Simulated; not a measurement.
**CH4S2: atomisation energy in Python**

How much energy holds CH4S2 together? A script is to give an atomisation energy; the system is CH4S2. SMILES: CSS.

Program: an electronic-structure code, driven from Python. Level of theory: CCSD(T)/def2-TZVP. These are calculated values, not measurements.

### Step 1. The structure

Bond lengths: C1–S2 1.762 Å, S2–S3 2.037 Å, C1–H4 1.040 Å, C1–H5 1.117 Å, C1–H6 1.160 Å, S3–H7 1.325 Å. Angles: C1–S2–S3 99.5°, S2–C1–H4 112.9°, S2–C1–H5 113.5°, S2–C1–H6 108.9°, H4–C1–H5 108.2°, H4–C1–H6 109.6°, H5–C1–H6 103.3°, S2–S3–H7 101.4°.

The script holds or builds the structure itself.

### Step 2. The code

The input, ch4s2_tae.py:

```python
"""Energy to split CH4S2 into its atoms."""

from collections import Counter

import dft as az

BASIS = "def2-TZVP"
LEVEL = "ccsd_t"


def single_point(molecule, charge=0, unpaired=0):
    calc = molecule.calculation().basis(gaussian=BASIS).correlation(LEVEL)
    if charge:
        calc = calc.charge(charge)
    if unpaired:
        calc = calc.spin("collinear", total=unpaired)
    return calc.run(threads=1).report["free_energy_ev"]

system = (
    az.Crystal.molecule()
    .atom("C", (-0.718, 0.5016, -0.2244))
    .atom("S", (0.4276, 0.3508, 1.1056))
    .atom("S", (1.8758, -0.7429, 0.1813))
    .atom("H", (-1.0571, -0.418, -0.5733))
    .atom("H", (-0.3177, 1.0779, -1.094))
    .atom("H", (-1.6196, 1.1416, 0.1267))
    .atom("H", (1.4703, -1.979, 0.4324))
)

# Hund ground states
unpaired = {"C": 2, "S": 2, "H": 1}
counts = Counter(site.symbol for site in system.cartesian_sites)
atom_energy = {s: single_point(az.Crystal.molecule().atom(s, (0, 0, 0)), 0, unpaired[s]) for s in counts}
whole = single_point(system, 0, 0)
for s, e in atom_energy.items():
    print(f"{s:2s} x{counts[s]}  {e:14.5f} eV")
print(f"CH4S2: {whole:.5f} eV")
split = sum(counts[s] * e for s, e in atom_energy.items()) - whole
print(f"atomisation energy (no zero-point term): {23.060548 * split:.1f} kcal/mol, {split / sum(counts.values()):.3f} eV an atom")
```

### Step 3. The run

Command:

```bash
python ch4s2_tae.py
```

What it wrote:

```text
C  x1     -1028.07419 eV
S  x2    -10820.46424 eV
H  x4       -13.60052 eV
CH4S2: -22745.41591 eV
atomisation energy (no zero-point term): 507.6 kcal/mol, 3.144 eV an atom
```

Wall time 16 s (1 thread of Arm Neoverse V1, shared host); peak memory 0.67 GiB.

### Step 4. Run by run

The 4 runs, in the order started:

| run | system | unpaired or total moment | energy (eV) | <S²> | iterations in all | CPU time (s) |
| --- | --- | --- | --- | --- | --- | --- |
| 1 | C | 2 | -1028.0742 | 2.01 | 68 | 0.26 |
| 2 | S | 2 | -10820.4642 | 2.01 | 76 | 0.44 |
| 3 | H | 1 | -13.6005 | 0.75 | 13 | 0.07 |
| 4 | CH4S2 | not set | -22745.4159 | 0.00 | 22 | 15 |

Totals carry meaning only in balanced differences at one level of theory.

### Step 5. Outcome

| quantity | value |
| --- | --- |
| atomisation energy, no zero point | 507.6 kcal/mol |
| runs compared | 4 |

In words: Zero-point motion and spin-orbit terms of the atoms are left out, and both would lower it. 507.6 kcal/mol from the electronic energies, without the zero-point term. The geometry is a force-field or estimated start, not a minimum of this method, and the basis set is short of its limit. All parts are taken at fixed geometry, without zero-point energy.
